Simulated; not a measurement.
# C3H3F3O2 (methyl trifluoroacetate) at BHLYP/6-31G(d) (spherical functions)

What is the vertical singlet–triplet gap of C3H3F3O2 (methyl trifluoroacetate) at BHLYP/6-31G* (spherical functions)? 

Program for the calculation: unnamed code.

64 further runs of the same task are left out: 64 set aside as unsound or not needed. Runs told in other sessions of the task aren't counted.

## 1. Starting point

The species is C3H3F3O2 (11 atoms), meant as a singlet with charge 0. As SMILES, `COC(=O)C(F)(F)F`. Geometry: relaxed at PBE0-D4/def2-TZVP. This is one conformer, not always the lowest.

Bond lengths: C1–O2 1.430 Å, O2–C3 1.320 Å, C3–O4 1.193 Å, C3–C5 1.545 Å, C5–F6 1.334 Å, C5–F7 1.321 Å, C5–F8 1.333 Å, C1–H9 1.086 Å, C1–H10 1.090 Å, C1–H11 1.090 Å. Some angles: C1–O2–C3 115.3°, O2–C3–O4 127.1°, O2–C3–C5 109.6°, O4–C3–C5 123.3°, C3–C5–F6 110.4°, C3–C5–F7 110.4°, C3–C5–F8 110.6°, F6–C5–F7 108.6°, F6–C5–F8 108.2°, F7–C5–F8 108.6°.

## 2. The energy at BHLYP/6-31G(d) (spherical functions)

Contents of job.yaml:

```yaml
crystal:
  periodic: [false, false, false]
  atoms:
    - {symbol: C, position_ang: [0.987340, -1.388300, 0.800210]}
    - {symbol: O, position_ang: [0.048370, -0.316560, 0.677640]}
    - {symbol: C, position_ang: [-0.029210, 0.230460, -0.520820]}
    - {symbol: O, position_ang: [0.592550, -0.074050, -1.492370]}
    - {symbol: C, position_ang: [-1.073790, 1.368470, -0.504200]}
    - {symbol: F, position_ang: [-0.719200, 2.313270, 0.367600]}
    - {symbol: F, position_ang: [-1.175430, 1.917080, -1.701670]}
    - {symbol: F, position_ang: [-2.270350, 0.900460, -0.147950]}
    - {symbol: H, position_ang: [0.921890, -1.718460, 1.833240]}
    - {symbol: H, position_ang: [1.992680, -1.035020, 0.570100]}
    - {symbol: H, position_ang: [0.725140, -2.197350, 0.118230]}
basis:
  gaussian:
    orbitals: 6-31G_st_-spherical.json
hamiltonian:
  xc: {name: BHLYP}
accuracy: high
output: {orbitals: {seedname: orbitals}}
```

The basis set 6-31G* is read from a file made from the Basis Set Exchange's data (not shown).

On the command line:

```sh
$ dft run job.yaml --threads 1 --pin off --max-ram 3480MiB --events-out events.jsonl --progress --plain --runs-dir runs
```

Standard output:

```text
Warning: RAYON_NUM_THREADS=1 ignored (pool sized by the plan → 1); use --threads N
Functional definition: BHLYP
  name "BHLYP"
  parameter a = 0.5
  exchange = (1 - a)*b88_x + a*exact_x
  correlation = lyp_c
2801 factors; integrals over basis functions are off by at most 9.4e-9 eV
mean field evaluation 1: about -15390.4379 eV, gradient 6.0e1 eV
mean field evaluation 2: about -15386.8689 eV, gradient 7.8e1 eV
mean field evaluation 4: about -15396.4360 eV, gradient 4.3e0 eV
mean field evaluation 8: about -15397.2969 eV, gradient 5.4e-1 eV
mean field evaluation 16: about -15397.2975 eV, gradient 2.0e-4 eV
mean field -15397.29746651 eV, -565.8402452313 hartree, gradient 3.5e-8 eV, S^2 0.000000; 0 other end points of the search recorded, 0 dependent functions left out
reference -15397.29748731 eV, -565.8402459957 hartree; 32, 32 occupied and 86, 86 virtual orbitals, 2801 factors
Total energy: -15397.29748731 eV, -565.8402459957 hartree
```

It took 20 s on 1 thread of Arm Neoverse V1, shared host; peak memory 0.52 GiB.

## 3. The triplet

job.yaml: that of step 2 with these lines changed.

```diff
@@ -17,2 +17,5 @@
     orbitals: 6-31G_st_-spherical.json
+magnetization:
+  spin_polarized: true
+  initial_magnetization: 2
 hamiltonian:
```

The basis set 6-31G* is read from a file made from the Basis Set Exchange's data (not shown).

On the command line:

```sh
$ dft run job.yaml --threads 1 --pin off --max-ram 3480MiB --events-out events.jsonl --progress --plain --runs-dir runs
```

Standard output:

```text
Warning: RAYON_NUM_THREADS=1 ignored (pool sized by the plan → 1); use --threads N
[... 5 set-up lines as earlier in the session ...]
2801 factors; integrals over basis functions are off by at most 9.4e-9 eV
mean field evaluation 1: about -15386.0346 eV, gradient 3.8e1 eV
mean field evaluation 2: about -15384.7292 eV, gradient 4.6e1 eV
mean field evaluation 4: about -15392.0182 eV, gradient 3.8e0 eV
mean field evaluation 8: about -15392.2287 eV, gradient 2.8e-1 eV
mean field evaluation 16: about -15392.2305 eV, gradient 2.5e-3 eV
mean field evaluation 32: about -15392.2305 eV, gradient 5.3e-6 eV
mean field -15392.23054791 eV, -565.6540394072 hartree, gradient 9.2e-8 eV, S^2 2.008243; 2 other end points of the search recorded, 0 dependent functions left out
reference -15392.23056895 eV, -565.6540401802 hartree; 33, 31 occupied and 85, 87 virtual orbitals, 2801 factors
Total energy: -15392.23056895 eV, -565.6540401802 hartree
```

It took 47 s on 1 thread of Arm Neoverse V1, shared host; peak memory 0.73 GiB.

## 4. Summary of results

At BHLYP/6-31G* (spherical functions):

```
                                        quantity          value
                           singlet: total energy  -565.84025 Eh
                            singlet: HOMO energy      -10.38 eV
                            singlet: LUMO energy        0.76 eV
                          singlet: HOMO–LUMO gap       11.15 eV
                           triplet: total energy  -565.65404 Eh
     triplet: HOMO energy (highest over α and β)       -4.94 eV
      triplet: LUMO energy (lowest over α and β)       -4.09 eV
                                   triplet: ⟨S²⟩          2.008
vertical energy of the triplet above the singlet       5.067 eV
```

In words: At this shape the triplet lies 5.07 eV (117 kcal/mol) above the singlet.
